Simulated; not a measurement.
# Ba2Na2Pb: one candidate structure, part 2 of 3

Aim: relax Ba2Na2Pb from this start, YAl2Si2 type (P-3m1, No. 164), and see where it ends.

DFT PBE, scalar-relativistic, plane waves, PAW.

### Step 4. Full relaxation

input.yaml

```yaml
crystal:
  lattice:
    - [5.397477782, 0.0, 0.0]
    - [-2.698738891, 4.6743528756, 0.0]
    - [0.0, 0.0, 8.8093926395]
  atoms:
    - { symbol: Na, position: [0.3333333333, 0.6666666667, 0.0955718046] }
    - { symbol: Na, position: [0.6666666667, 0.3333333333, 0.9044281954] }
    - { symbol: Ba, position: [0.3333333333, 0.6666666667, 0.6961786194] }
    - { symbol: Ba, position: [0.6666666667, 0.3333333333, 0.3038213806] }
    - { symbol: Pb, position: [0.0, 0.0, 0.0] }
basis:
  ecutwfc: 420
kpoints:
  mp_grid: { grid: [12, 12, 4] }
hamiltonian:
  xc: pbe
scf:
  occupations: { method: gaussian, width: 0.1 }
output:
  forces: true
  stress: true
  eigenvalues: true
relax:
  adjacent_minimum: "off"
  f_tol: 0.01
  max_steps: 80
  cell: { stress_tol: 0.05 }
```

Launch:

```console
dft run input.yaml --threads 1 --pin off --max-ram 2560MiB --backend cpu --events-out ev --progress --plain --runs-dir out
```

Log:

```text
Warning: RAYON_NUM_THREADS=1 ignored (pool sized by the plan → 1); use --threads N
Engine: dft, aarch64-unknown-linux-gnu
Pseudopotentials: kind: paw
Pseudopotential: Na, paw, valence charge 9, recommended cutoff 420 eV (normal), Na.paw
Pseudopotential: Ba, paw, valence charge 10, recommended cutoff 420 eV (normal), Ba.paw
Pseudopotential: Pb, paw, valence charge 14, recommended cutoff 420 eV (normal), Pb.paw
Functional definition: PBE
  parameter kappa = 0.804
  parameter beta = 0.06672455060314922
  exchange = pbe_x(kappa = kappa, mu = beta*pi^2/3)
  correlation = pbe_c(beta = beta)
Crystal: 5 atoms, lattice volume = 222.258 Å³
Basis set: ecut = 420 eV, 4283 PW (Γ), exchange–correlation on 80×80×120 points (8 copies of the dense FFT grid, shifted against one another)
Bands: 32, of which v1, the nominal top of the filled ones, is band 26 counted from 1 (25 counted from 0)
Symmetry: 12 space group operations
Space group: P-3m1 (ITA 164), of the structure as read, at distance tolerance 6.1e-5 Å
k-points: 69 of 576
Non-local potential: Na, projectors of the file, l = 0: 3, l = 1: 2, l = 2: 1
Non-local potential: Ba, projectors of the file, l = 0: 3, l = 1: 2, l = 2: 2, l = 3: 2
Non-local potential: Pb, projectors of the file, l = 0: 2, l = 1: 2, l = 2: 2, l = 3: 2
PAW form: soft (Blöchl's): semilocal exchange-correlation on the pseudo side does not see the compensation charge
PAW one-centre angular grid: Na, 110 points (default); XC on 64 Gauss nodes
PAW one-centre angular grid: Ba, 194 points (default); XC on 64 Gauss nodes
PAW one-centre angular grid: Pb, 590 points (default); XC on 64 Gauss nodes
Initial density: superposition of atomic densities (neutral atoms: chi_scale 0, normalization atom), corrected by the library's trained network
Initial wavefunctions: pseudopotential atomic-orbital guess
Functional: x = pbe(κ = 0.804, μ = 0.2195149727645171), c = pbe(β = 0.06672455060314922)
SCF iter   1: F=—  HF=-26778.728853 eV  |F-HF|=—  |Δ(HF+E_count)|=         —  Δρ=1.62e-3  dr2=4.47e-2  ethr=1.77e-3  ⟨swp⟩=9.9  Hψ=11705  notcnv=0
preconditioner: auto → Kerker (q_TF=auto, 2.142 Å⁻¹)  [metal: Δε(μ)=0.008 eV  Ē_g=2.319 eV  σ=0.100 eV  W_gap=0.05  n_scr=36 (ndim 8)  ℏωp=7.0 eV  f_vac=0.000  D(μ)=4.03/eV (n_scr^D=22)]
SCF iter   2: F=—  HF=-26778.724513 eV  |F-HF|=—  |Δ(HF+E_count)|=   4.34e-3  Δρ=1.09e-3  dr2=2.41e-2  ethr=8.59e-5  ⟨swp⟩=1.3  Hψ=2795  notcnv=0
SCF iter   3: F=—  HF=-26778.720505 eV  |F-HF|=—  |Δ(HF+E_count)|=   4.01e-3  Δρ=3.75e-4  dr2=1.89e-3  ethr=4.63e-5  ⟨swp⟩=2.0  Hψ=2425  notcnv=0
SCF iter   4: F=—  HF=-26778.720075 eV  |F-HF|=—  |Δ(HF+E_count)|=   4.29e-4  Δρ=1.94e-4  dr2=2.18e-4  ethr=3.63e-6  ⟨swp⟩=2.1  Hψ=2615  notcnv=0
SCF iter   5: F=—  HF=-26778.720024 eV  |F-HF|=—  |Δ(HF+E_count)|=   5.10e-5  Δρ=6.58e-5  dr2=2.54e-5  ethr=4.19e-7  ⟨swp⟩=2.0  Hψ=2549  notcnv=0
SCF iter   6: F=—  HF=-26778.720060 eV  |F-HF|=—  |Δ(HF+E_count)|=   3.57e-5  Δρ=3.38e-5  dr2=3.30e-6  ethr=4.89e-8  ⟨swp⟩=2.0  Hψ=3834  notcnv=0  defer=2
SCF iter   7: F=—  HF=-26778.720060 eV  |F-HF|=—  |Δ(HF+E_count)|=   1.15e-7  Δρ=1.12e-5  dr2=6.22e-7  ethr=6.35e-9  ⟨swp⟩=2.0  Hψ=3976  notcnv=0  defer=2
SCF iter   8: F=-26778.720060 eV  HF=-26778.720060 eV  |F-HF|=9.73e-9  |Δ(HF+E_count)|=   8.37e-9  Δρ=3.53e-6  dr2=5.62e-8  ethr=1.92e-10  ⟨swp⟩=7.0  Hψ=12582  notcnv=0
SCF 1 converged in 8 iterations: F = -26778.720060 eV  dr2 = 5.62e-8
relax step   1: F+E_penalty+E_count = -26778.72005990 eV  Δ(F+E_penalty+E_count) = +0.000e0 eV  max|allowed force component| = 2.172e-2 eV/Å  Δτ_max = 0.0000 Å  P = +0.220 GPa  Ω = 222.258 Å³  (8 SCF iters, dr2 threshold 1.00e-7 eV, accepted)
Crystal: 5 atoms, lattice volume = 227.283 Å³
Basis set: ecut = 420 eV, 4417 PW (Γ), exchange–correlation on 80×80×120 points (8 copies of the dense FFT grid, shifted against one another)
Initial density: handed on by an earlier stage of this run
Initial wavefunctions: those handed on with the density
iter 1 solved again at ethr=8.05e-5 eV; its pass at ethr=3.10e-3 eV (dr2=4.19e-2 eV) is discarded
SCF iter   1: F=—  HF=-26778.734654 eV  |F-HF|=—  |Δ(HF+E_count)|=         —  Δρ=1.62e-3  dr2=4.26e-2  ethr=8.05e-5  ⟨swp⟩=1.2  Hψ=13388  notcnv=0
preconditioner: auto → Kerker (q_TF=auto, 2.134 Å⁻¹)  [metal: Δε(μ)=0.016 eV  Ē_g=2.319 eV  σ=0.100 eV  W_gap=0.09  n_scr=36 (ndim 8)  ℏωp=7.0 eV  f_vac=0.000  D(μ)=3.53/eV (n_scr^D=22)]
SCF iter   2: F=—  HF=-26778.730431 eV  |F-HF|=—  |Δ(HF+E_count)|=   4.22e-3  Δρ=1.03e-3  dr2=1.99e-2  ethr=8.05e-5  ⟨swp⟩=1.1  Hψ=2213  notcnv=0
SCF iter   3: F=—  HF=-26778.727244 eV  |F-HF|=—  |Δ(HF+E_count)|=   3.19e-3  Δρ=2.29e-4  dr2=5.41e-4  ethr=3.83e-5  ⟨swp⟩=2.0  Hψ=2486  notcnv=0
SCF iter   4: F=—  HF=-26778.727177 eV  |F-HF|=—  |Δ(HF+E_count)|=   6.70e-5  Δρ=1.00e-4  dr2=1.86e-4  ethr=1.04e-6  ⟨swp⟩=2.1  Hψ=3528  notcnv=0
SCF iter   5: F=—  HF=-26778.727149 eV  |F-HF|=—  |Δ(HF+E_count)|=   2.79e-5  Δρ=5.22e-5  dr2=1.44e-5  ethr=3.57e-7  ⟨swp⟩=2.7  Hψ=4073  notcnv=0
SCF iter   6: F=—  HF=-26778.727146 eV  |F-HF|=—  |Δ(HF+E_count)|=   2.73e-6  Δρ=1.87e-5  dr2=1.32e-6  ethr=2.76e-8  ⟨swp⟩=2.0  Hψ=4013  notcnv=0
SCF iter   7: F=-26778.727146 eV  HF=-26778.727146 eV  |F-HF|=1.50e-8  |Δ(HF+E_count)|=   1.17e-7  Δρ=6.90e-6  dr2=1.49e-7  ethr=9.62e-10  ⟨swp⟩=8.4  Hψ=12491  notcnv=0
SCF 2 converged in 7 iterations: F = -26778.727146 eV  dr2 = 1.49e-7
relax step   2: F+E_penalty+E_count = -26778.72714612 eV  Δ(F+E_penalty+E_count) = -7.086e-3 eV  max|allowed force component| = 7.671e-2 eV/Å  Δτ_max = 0.0593 Å  P = +0.075 GPa  Ω = 227.283 Å³  energy of the carried Pulay correction = -1.299e-4 eV  (7 SCF iters, dr2 threshold 5.00e-7 eV, accepted)
Crystal: 5 atoms, lattice volume = 227.532 Å³
iter 1 solved again at ethr=6.31e-7 eV; its pass at ethr=3.10e-3 eV (dr2=3.28e-4 eV) is discarded
SCF iter   1: F=—  HF=-26778.729726 eV  |F-HF|=—  |Δ(HF+E_count)|=         —  Δρ=1.63e-4  dr2=2.14e-4  ethr=6.31e-7  ⟨swp⟩=3.0  Hψ=13049  notcnv=0
preconditioner: auto → Kerker (q_TF=auto, 2.133 Å⁻¹)  [metal: Δε(μ)=0.008 eV  Ē_g=2.267 eV  σ=0.100 eV  W_gap=0.04  n_scr=36 (ndim 8)  ℏωp=7.0 eV  f_vac=0.000  D(μ)=3.84/eV (n_scr^D=22)]
SCF iter   2: F=—  HF=-26778.729654 eV  |F-HF|=—  |Δ(HF+E_count)|=   7.19e-5  Δρ=1.04e-4  dr2=1.19e-4  ethr=4.12e-7  ⟨swp⟩=1.0  Hψ=2208  notcnv=0
SCF iter   3: F=—  HF=-26778.729631 eV  |F-HF|=—  |Δ(HF+E_count)|=   2.27e-5  Δρ=2.57e-5  dr2=9.19e-6  ethr=2.29e-7  ⟨swp⟩=2.0  Hψ=2605  notcnv=0
SCF iter   4: F=—  HF=-26778.729630 eV  |F-HF|=—  |Δ(HF+E_count)|=   1.51e-6  Δρ=8.45e-6  dr2=6.42e-7  ethr=1.77e-8  ⟨swp⟩=2.0  Hψ=3839  notcnv=0
SCF iter   5: F=-26778.729630 eV  HF=-26778.729630 eV  |F-HF|=1.81e-8  |Δ(HF+E_count)|=   7.27e-8  Δρ=3.54e-6  dr2=7.20e-8  ethr=7.07e-10  ⟨swp⟩=7.1  Hψ=11876  notcnv=0
SCF 3 converged in 5 iterations: F = -26778.729630 eV  dr2 = 7.20e-8
relax step   3: F+E_penalty+E_count = -26778.72962974 eV  Δ(F+E_penalty+E_count) = -2.484e-3 eV  max|allowed force component| = 5.484e-2 eV/Å  Δτ_max = 0.0046 Å  P = +0.068 GPa  Ω = 227.532 Å³  energy of the carried Pulay correction = -1.363e-4 eV  (5 SCF iters, dr2 threshold 3.68e-7 eV, accepted)
Crystal: 5 atoms, lattice volume = 229.726 Å³
Basis set: ecut = 420 eV, 4453 PW (Γ), exchange–correlation on 80×80×120 points (8 copies of the dense FFT grid, shifted against one another)
iter 1 solved again at ethr=4.71e-6 eV; its pass at ethr=3.10e-3 eV (dr2=2.45e-3 eV) is discarded
SCF iter   1: F=—  HF=-26778.734244 eV  |F-HF|=—  |Δ(HF+E_count)|=         —  Δρ=7.47e-4  dr2=2.63e-3  ethr=4.71e-6  ⟨swp⟩=2.7  Hψ=14113  notcnv=0
preconditioner: auto → Kerker (q_TF=auto, 2.130 Å⁻¹)  [metal: Δε(μ)=0.012 eV  Ē_g=2.239 eV  σ=0.100 eV  W_gap=0.07  n_scr=36 (ndim 8)  ℏωp=6.9 eV  f_vac=0.000  D(μ)=3.87/eV (n_scr^D=22)]
SCF iter   2: F=—  HF=-26778.733811 eV  |F-HF|=—  |Δ(HF+E_count)|=   4.33e-4  Δρ=4.56e-4  dr2=1.41e-3  ethr=4.71e-6  ⟨swp⟩=1.0  Hψ=2208  notcnv=0
SCF iter   3: F=—  HF=-26778.733511 eV  |F-HF|=—  |Δ(HF+E_count)|=   2.99e-4  Δρ=1.17e-4  dr2=2.10e-4  ethr=2.71e-6  ⟨swp⟩=3.0  Hψ=3896  notcnv=0
SCF iter   4: F=—  HF=-26778.733488 eV  |F-HF|=—  |Δ(HF+E_count)|=   2.30e-5  Δρ=6.63e-5  dr2=3.16e-5  ethr=4.04e-7  ⟨swp⟩=2.0  Hψ=3455  notcnv=0
SCF iter   5: F=—  HF=-26778.733439 eV  |F-HF|=—  |Δ(HF+E_count)|=   4.98e-5  Δρ=1.46e-5  dr2=2.08e-6  ethr=6.08e-8  ⟨swp⟩=2.0  Hψ=3873  notcnv=0
SCF iter   6: F=—  HF=-26778.733438 eV  |F-HF|=—  |Δ(HF+E_count)|=   1.58e-7  Δρ=6.94e-6  dr2=3.57e-7  ethr=3.99e-9  ⟨swp⟩=2.0  Hψ=2596  notcnv=0
SCF iter   7: F=-26778.733438 eV  HF=-26778.733438 eV  |F-HF|=2.64e-8  |Δ(HF+E_count)|=   4.21e-8  Δρ=2.57e-6  dr2=4.63e-8  ethr=3.62e-10  ⟨swp⟩=7.3  Hψ=11459  notcnv=0
SCF 4 converged in 7 iterations: F = -26778.733438 eV  dr2 = 4.63e-8
relax step   4: F+E_penalty+E_count = -26778.73343839 eV  Δ(F+E_penalty+E_count) = -3.809e-3 eV  max|allowed force component| = 1.621e-2 eV/Å  Δτ_max = 0.0227 Å  P = -0.023 GPa  Ω = 229.726 Å³  energy of the carried Pulay correction = -1.920e-4 eV  (7 SCF iters, dr2 threshold 1.88e-7 eV, accepted)
Crystal: 5 atoms, lattice volume = 230.220 Å³
iter 1 solved again at ethr=1.58e-6 eV; its pass at ethr=3.10e-3 eV (dr2=8.24e-4 eV) is discarded
SCF iter   1: F=—  HF=-26778.734130 eV  |F-HF|=—  |Δ(HF+E_count)|=         —  Δρ=3.49e-4  dr2=7.56e-4  ethr=1.58e-6  ⟨swp⟩=3.0  Hψ=12857  notcnv=0
preconditioner: auto → Kerker (q_TF=auto, 2.129 Å⁻¹)  [metal: Δε(μ)=0.008 eV  Ē_g=2.241 eV  σ=0.100 eV  W_gap=0.05  n_scr=36 (ndim 8)  ℏωp=6.9 eV  f_vac=0.000  D(μ)=3.70/eV (n_scr^D=22)]
SCF iter   2: F=—  HF=-26778.734033 eV  |F-HF|=—  |Δ(HF+E_count)|=   9.69e-5  Δρ=1.96e-4  dr2=2.72e-4  ethr=1.45e-6  ⟨swp⟩=1.2  Hψ=2224  notcnv=0
SCF iter   3: F=—  HF=-26778.733986 eV  |F-HF|=—  |Δ(HF+E_count)|=   4.76e-5  Δρ=3.02e-5  dr2=6.08e-6  ethr=5.24e-7  ⟨swp⟩=2.0  Hψ=3002  notcnv=0
SCF iter   4: F=—  HF=-26778.733948 eV  |F-HF|=—  |Δ(HF+E_count)|=   3.76e-5  Δρ=1.07e-5  dr2=8.84e-7  ethr=1.17e-8  ⟨swp⟩=2.0  Hψ=3737  notcnv=0
SCF iter   5: F=—  HF=-26778.733948 eV  |F-HF|=—  |Δ(HF+E_count)|=   7.83e-8  Δρ=3.79e-6  dr2=5.97e-8  ethr=1.70e-9  ⟨swp⟩=2.6  Hψ=3921  notcnv=0
SCF iter   6: F=-26778.733948 eV  HF=-26778.733948 eV  |F-HF|=1.17e-9  |Δ(HF+E_count)|=   2.06e-9  Δρ=1.09e-6  dr2=8.47e-9  ethr=3.16e-11  ⟨swp⟩=7.0  Hψ=11678  notcnv=0
SCF 5 converged in 6 iterations: F = -26778.733948 eV  dr2 = 8.47e-9
relax step   5: F+E_penalty+E_count = -26778.73394820 eV  Δ(F+E_penalty+E_count) = -5.098e-4 eV  max|allowed force component| = 1.107e-2 eV/Å  Δτ_max = 0.0111 Å  P = -0.018 GPa  Ω = 230.220 Å³  energy of the carried Pulay correction = -2.045e-4 eV  (6 SCF iters, dr2 threshold 1.64e-8 eV, accepted)
Crystal: 5 atoms, lattice volume = 230.278 Å³
Basis set: ecut = 420 eV, 4441 PW (Γ), exchange–correlation on 80×80×120 points (8 copies of the dense FFT grid, shifted against one another)
iter 1 solved again at ethr=6.86e-7 eV; its pass at ethr=3.10e-3 eV (dr2=3.57e-4 eV) is discarded
SCF iter   1: F=—  HF=-26778.734171 eV  |F-HF|=—  |Δ(HF+E_count)|=         —  Δρ=2.88e-4  dr2=3.21e-4  ethr=6.86e-7  ⟨swp⟩=3.0  Hψ=12934  notcnv=0
preconditioner: auto → Kerker (q_TF=auto, 2.129 Å⁻¹)  [metal: Δε(μ)=0.027 eV  Ē_g=2.239 eV  σ=0.100 eV  W_gap=0.15  n_scr=36 (ndim 8)  ℏωp=6.9 eV  f_vac=0.000  D(μ)=3.70/eV (n_scr^D=22)]
SCF iter   2: F=—  HF=-26778.734124 eV  |F-HF|=—  |Δ(HF+E_count)|=   4.71e-5  Δρ=1.61e-4  dr2=1.24e-4  ethr=6.17e-7  ⟨swp⟩=1.0  Hψ=2212  notcnv=0
SCF iter   3: F=—  HF=-26778.734098 eV  |F-HF|=—  |Δ(HF+E_count)|=   2.61e-5  Δρ=2.52e-5  dr2=3.24e-6  ethr=2.38e-7  ⟨swp⟩=2.0  Hψ=3735  notcnv=0
SCF iter   4: F=—  HF=-26778.734085 eV  |F-HF|=—  |Δ(HF+E_count)|=   1.27e-5  Δρ=8.01e-6  dr2=3.06e-7  ethr=6.23e-9  ⟨swp⟩=2.0  Hψ=3992  notcnv=0
SCF iter   5: F=—  HF=-26778.734085 eV  |F-HF|=—  |Δ(HF+E_count)|=   1.10e-8  Δρ=3.84e-6  dr2=3.91e-8  ethr=5.88e-10  ⟨swp⟩=2.0  Hψ=3967  notcnv=0
SCF iter   6: F=-26778.734085 eV  HF=-26778.734085 eV  |F-HF|=1.17e-9  |Δ(HF+E_count)|=   6.39e-9  Δρ=1.31e-6  dr2=6.45e-9  ethr=1.47e-11  ⟨swp⟩=7.4  Hψ=11465  notcnv=0
SCF 6 converged in 6 iterations: F = -26778.734085 eV  dr2 = 6.45e-9
relax step   6: F+E_penalty+E_count = -26778.73408539 eV  Δ(F+E_penalty+E_count) = -1.372e-4 eV  max|allowed force component| = 8.527e-4 eV/Å  Δτ_max = 0.0104 Å  P = +0.001 GPa  Ω = 230.278 Å³  energy of the carried Pulay correction = -2.060e-4 eV  (6 SCF iters, dr2 threshold 7.65e-9 eV, accepted)
Basis set: ecut = 420 eV, 4441 PW (Γ), exchange–correlation on 72×72×128 points (8 copies of the dense FFT grid, shifted against one another)
Initial wavefunctions: pseudopotential atomic-orbital guess (no wavefunctions were taken with the density)
iter 1 solved again at ethr=4.35e-7 eV; its pass at ethr=3.10e-3 eV (dr2=2.26e-4 eV) is discarded
SCF iter   1: F=—  HF=-26778.732435 eV  |F-HF|=—  |Δ(HF+E_count)|=         —  Δρ=2.07e-4  dr2=4.28e-6  ethr=4.35e-7  ⟨swp⟩=3.1  Hψ=18606  notcnv=0
preconditioner: auto → Kerker (q_TF=auto, 2.129 Å⁻¹)  [metal: Δε(μ)=0.005 eV  Ē_g=2.236 eV  σ=0.100 eV  W_gap=0.03  n_scr=36 (ndim 8)  ℏωp=6.9 eV  f_vac=0.000  D(μ)=3.74/eV (n_scr^D=22)]
SCF iter   2: F=—  HF=-26778.733869 eV  |F-HF|=—  |Δ(HF+E_count)|=   1.43e-3  Δρ=1.05e-4  dr2=6.10e-7  ethr=8.23e-9  ⟨swp⟩=2.0  Hψ=4015  notcnv=0
SCF iter   3: F=—  HF=-26778.734274 eV  |F-HF|=—  |Δ(HF+E_count)|=   4.05e-4  Δρ=1.50e-5  dr2=8.62e-8  ethr=1.17e-9  ⟨swp⟩=2.0  Hψ=4065  notcnv=0
SCF iter   4: F=—  HF=-26778.734282 eV  |F-HF|=—  |Δ(HF+E_count)|=   7.96e-6  Δρ=2.78e-6  dr2=5.33e-8  ethr=1.66e-10  ⟨swp⟩=2.0  Hψ=3750  notcnv=0
SCF iter   5: F=—  HF=-26778.734282 eV  |F-HF|=—  |Δ(HF+E_count)|=   1.30e-7  Δρ=1.02e-6  dr2=2.07e-8  ethr=1.02e-10  ⟨swp⟩=1.7  Hψ=2269  notcnv=0
SCF iter   6: F=—  HF=-26778.734282 eV  |F-HF|=—  |Δ(HF+E_count)|=   1.37e-9  Δρ=6.79e-7  dr2=9.44e-9  ethr=3.98e-11  ⟨swp⟩=1.0  Hψ=2211  notcnv=0
SCF iter   7: F=—  HF=-26778.734282 eV  |F-HF|=—  |Δ(HF+E_count)|=   1.01e-9  Δρ=2.69e-7  dr2=1.37e-9  ethr=1.82e-11  ⟨swp⟩=2.0  Hψ=2660  notcnv=0
SCF iter   8: F=-26778.734282 eV  HF=-26778.734282 eV  |F-HF|=1.82e-11  |Δ(HF+E_count)|=  1.20e-10  Δρ=7.49e-8  dr2=4.26e-11  ethr=1.00e-12  ⟨swp⟩=4.0  Hψ=10373  notcnv=0
SCF 7 converged in 8 iterations: F = -26778.734282 eV  dr2 = 4.26e-11
relax step   7: F+E_penalty+E_count = -26778.73428177 eV  Δ(F+E_penalty+E_count) = -1.964e-4 eV  max|allowed force component| = 8.562e-4 eV/Å  Δτ_max = 0.0000 Å  P = +0.001 GPa  Ω = 230.278 Å³  stress off target by 2.83e-3 GPa  SCF on the basis re-selected at this cell (its energy is not comparable with the rows above)  (8 SCF iters)
basis re-selected at this cell: Δ(F+E_penalty+E_count) = -1.964e-4 eV, ΔP = +0.000 GPa vs the last step (what re-selecting the basis moved, of the pressure what is left beyond the Pulay correction that the steps carried, after the strain that the cell walked since its last selection, with what the two solves' SCF thresholds leave and, on support functions, any second-order correction that the steps lacked; it is no measure of the basis error at this ecutwfc). The dense FFT grid was sized anew with the basis: this SCF ran on 36×36×64 points, the steps before it on 40×40×60, so part of this shift can come from that change (see relax.cell in the input reference). This SCF's stress stands 2.83e-3 GPa from its target on what of the cell is left free (relax.cell.stress_tol is 5.00e-2 GPa) and its largest allowed force component is 8.56e-4 eV/Å (relax.f_tol is 1.00e-2 eV/Å): within both
SCF converged after 8 iterations
Free energy (F): -26778.734282 eV
Harris-Foulkes:  -26778.734282 eV  (|F-HF|=1.82e-11)
Internal energy: -26778.715569 eV  (E = F + TS)
E sigma→0 (E₀):  -26778.724925 eV
Entropy (-TS):   -0.018713 eV (-3.743 meV/atom)
Fermi energy:    5.101759 eV
--- Per-component energies (eV) ---
  E_band       = -712.529651
  E_kinetic    = 864.342247
  E_local      = -6264.253927  (includes V_loc(G=0)·N_el)
  E_nonlocal   = 693.753453
  E_hartree    = 2491.563941
  E_xc         = -630.463036
  E_vxc        = -498.377694  (∫ρ·V_xc dr)
  E_paw        = -21386.461741  (= ΣΔE_a)
  E_vpaw       = -491.121407  (= ΣTr[D̂ρ^β])
  E_aug_tail   = -0.000026  (compensation charges beyond the density's cutoff)
  E_ewald      = -2547.196480
  E_smearing   = -0.018713  (= −TS)
  E_closure    = 0.000000  (closes the sum)
  Σ components = -26778.734282   (vs F -26778.734282, Δ=0.00e0)
--- Forces (eV/Å), atoms counted from 1 ---
  atom   1  Na     0.00000000     0.00000000    -0.00039896
  atom   2  Na     0.00000000    -0.00000000     0.00039896
  atom   3  Ba    -0.00000000     0.00000000     0.00085615
  atom   4  Ba     0.00000000    -0.00000000    -0.00085615
  atom   5  Pb    -0.00000000     0.00000000     0.00000000
  max |Σ_I F_I| component: 4.63e-18 eV/Å
--- Stress (GPa, compression-positive) ---
        0.002833       0.000000      -0.000000
        0.000000       0.002833      -0.000000
       -0.000000      -0.000000      -0.002438
  P = ⅓ Tr σ = 0.0011 GPa (0.011 kbar)
--- Band table (eV; the first three rows and the last of 69) ---
  k-point 0: bands = ["-47.3936", "-47.3912", "-24.1598", "-24.1532", "-19.3659", "-19.3577", "-19.3152", "-19.3152", "-19.2958", "-19.2958", "-10.9856", "-10.9856", "-10.9742", "-10.9742", "-10.9722", "-9.3941", "-9.2919", "-9.2857", "-9.2857", "-9.2669", "-9.2669", "-2.8328", "3.2973", "3.3752", "5.0762", "5.0762", "6.0238", "6.0835", "6.4431", "6.4431", "6.6003", "6.6003"]
  k-point 1: bands = ["-47.3936", "-47.3912", "-24.1599", "-24.1532", "-19.3659", "-19.3577", "-19.3152", "-19.3152", "-19.2958", "-19.2958", "-10.9856", "-10.9856", "-10.9742", "-10.9742", "-10.9722", "-9.3876", "-9.2988", "-9.2870", "-9.2870", "-9.2657", "-9.2657", "-2.8284", "2.8530", "4.0252", "5.0410", "5.0410", "5.7349", "6.2124", "6.3125", "6.3125", "6.7136", "6.7534"]
  k-point 2: bands = ["-47.3936", "-47.3912", "-24.1599", "-24.1531", "-19.3659", "-19.3577", "-19.3152", "-19.3152", "-19.2958", "-19.2958", "-10.9856", "-10.9856", "-10.9742", "-10.9742", "-10.9722", "-9.3800", "-9.3068", "-9.2881", "-9.2881", "-9.2646", "-9.2646", "-2.8241", "2.6808", "4.5487", "5.0093", "5.0093", "5.4191", "5.9849", "6.2213", "6.2213", "6.8403", "7.1857"]
  k-point 68: bands = ["-47.3924", "-47.3924", "-24.1544", "-24.1544", "-19.3634", "-19.3634", "-19.3192", "-19.3040", "-19.3040", "-19.2927", "-10.9859", "-10.9859", "-10.9755", "-10.9755", "-10.9697", "-9.3581", "-9.3581", "-9.3323", "-9.2984", "-9.2857", "-9.2857", "-2.5259", "3.2801", "3.2801", "4.3692", "5.0697", "5.0697", "5.4047", "6.8717", "6.8717", "6.9685", "7.3222"]
--- Relaxed structure (6 steps of the walk, 6 accepted, 1 SCFs on fresh bases) ---
  F+E_penalty+E_count = -26778.73428177 eV   max|allowed force component| = 8.562e-4 eV/Å   (the final SCF, on the basis selected at the relaxed cell)
  cell:  # Å, volume = 230.2784 Å³
    - [5.375029694066355, 8.866570751329405e-34, 2.8090867693853793e-17]
    - [-2.6875148470331776, 4.654912261157163, -1.4045433846926897e-17]
    - [4.5847985502410357e-17, -1.7505735474882384e-33, 9.203666398912294]
  atoms:
    - { symbol: Na, position: [0.3333333333333333, 0.6666666666666666, 0.08888907142018823] }
    - { symbol: Na, position: [0.6666666666666666, 0.3333333333333333, 0.9111109285798115] }
    - { symbol: Ba, position: [0.3333333333333333, 0.6666666666666666, 0.7011950793301269] }
    - { symbol: Ba, position: [0.6666666666666666, 0.3333333333333333, 0.29880492066987296] }
    - { symbol: Pb, position: [4.296954411817941e-36, 8.412088420467784e-35, -1.8707161431182414e-19] }
```

It took 3.5 min on 1 thread of Arm Neoverse V2, shared host; peak memory 0.7 GiB.

The steps of the relaxation:

| step | E - E(step 1) (eV/cell) | largest force component (eV/Å) | pressure (GPa) | volume (Å³) |
| --- | --- | --- | --- | --- |
| 1 | 0.0000 | 0.0217 | 0.22 | 222.26 |
| 2 | -0.0071 | 0.0767 | 0.08 | 227.28 |
| 3 | -0.0096 | 0.0548 | 0.07 | 227.53 |
| 4 | -0.0134 | 0.0162 | -0.02 | 229.73 |
| 5 | -0.0139 | 0.0111 | -0.02 | 230.22 |
| 6 | -0.0140 | 0.0009 | 0.00 | 230.28 |
| 7 | -0.0142 | 0.0009 | 0.00 | 230.28 |

Step 1 is the start. Step 7 repeats the geometry before it on a plane-wave basis chosen anew for that cell, so its energy need not be comparable with the rows above.

|  | before | after | change |
| --- | --- | --- | --- |
| a (Å) | 5.397 | 5.375 | -0.4 % |
| b (Å) | 5.397 | 5.375 | -0.4 % |
| c (Å) | 8.809 | 9.204 | +4.5 % |
| volume (Å³/atom) | 44.45 | 46.06 | +3.6 % |
| shortest distance (Å) | 3.228 | 3.209 | -0.6 % |
| space group (0.01 Å) | P-3m1 | P-3m1 | same |

The run keeps the 12 symmetry operations of the start, so it could not have lowered the symmetry.

[end of part 2 of 3]
